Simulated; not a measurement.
# BP: the cost of one run

Computed with an electronic-structure code (DFT PBE, scalar-relativistic, plane waves, PAW, unless a step's input says otherwise).

1 further run of the same task is left out (set aside as unsound or not needed).

## (1) The system as given

Symmetry: P6_3mc, No. 186, hexagonal system. Conventional cell: a = 3.200 Å, b = 3.200 Å, c = 5.306 Å, α = 90.00°, β = 90.00°, γ = 120.00°. B (site symmetry 3m) is surrounded by 4 P at 1.96 to 1.99 Å. P (site symmetry 3m) is surrounded by 4 B at 1.96 to 1.99 Å.

Structure file:

```cif
data_structure
_symmetry_space_group_name_H-M 'P 1'
_symmetry_Int_Tables_number 1
_cell_length_a 3.1997
_cell_length_b 3.1997
_cell_length_c 5.3056
_cell_angle_alpha 90.000
_cell_angle_beta 90.000
_cell_angle_gamma 120.000
_cell_volume 47.04
loop_
_atom_site_label
_atom_site_type_symbol
_atom_site_fract_x
_atom_site_fract_y
_atom_site_fract_z
_atom_site_occupancy
B1 B 0.66667 0.33333 0.50038 1
B2 B 0.33333 0.66667 0.00038 1
P1 P 0.66667 0.33333 0.87462 1
P2 P 0.33333 0.66667 0.37462 1
```

It goes back to an entry of the Materials Project, which need not be the stable form.

This cell was relaxed beforehand with the same method: volume 11.76 Å³/atom, gap on the mesh 1.08 eV.

## (2) Point at V/V0 = 0.97

Contents of input.yaml:

```yaml
crystal:
  lattice:
    - [3.1674206694, 0.0, 0.0]
    - [-1.5837103347, 2.7430667642, 0.0]
    - [0.0, 0.0, 5.2520202102]
  atoms:
    - { symbol: B, position: [0.6666666667, 0.3333333333, 0.5003791149] }
    - { symbol: B, position: [0.3333333333, 0.6666666667, 0.0003791149] }
    - { symbol: P, position: [0.6666666667, 0.3333333333, 0.8746208851] }
    - { symbol: P, position: [0.3333333333, 0.6666666667, 0.3746208851] }
basis:
  ecutwfc: 420
kpoints:
  mp_grid: { grid: [12, 12, 6] }
hamiltonian:
  xc: pbe
scf:
  occupations: { method: gaussian, width: 0.02 }
output:
  forces: true
  stress: true
  eigenvalues: true
relax:
  adjacent_minimum: "off"
  f_tol: 0.01
  max_steps: 30
  cell: { stress_tol: 0.1, fix: [volume] }
```

Run with:

```sh
$ dft run input.yaml --threads 1 --pin off --max-ram 2560MiB --backend cpu --events-out ev --progress --plain --runs-dir out
```

What time and memory should one allow on 1 thread of AMD EPYC 9R45 (Zen 5), shared host?

About 7.8 s, with a peak of 0.48 GiB.
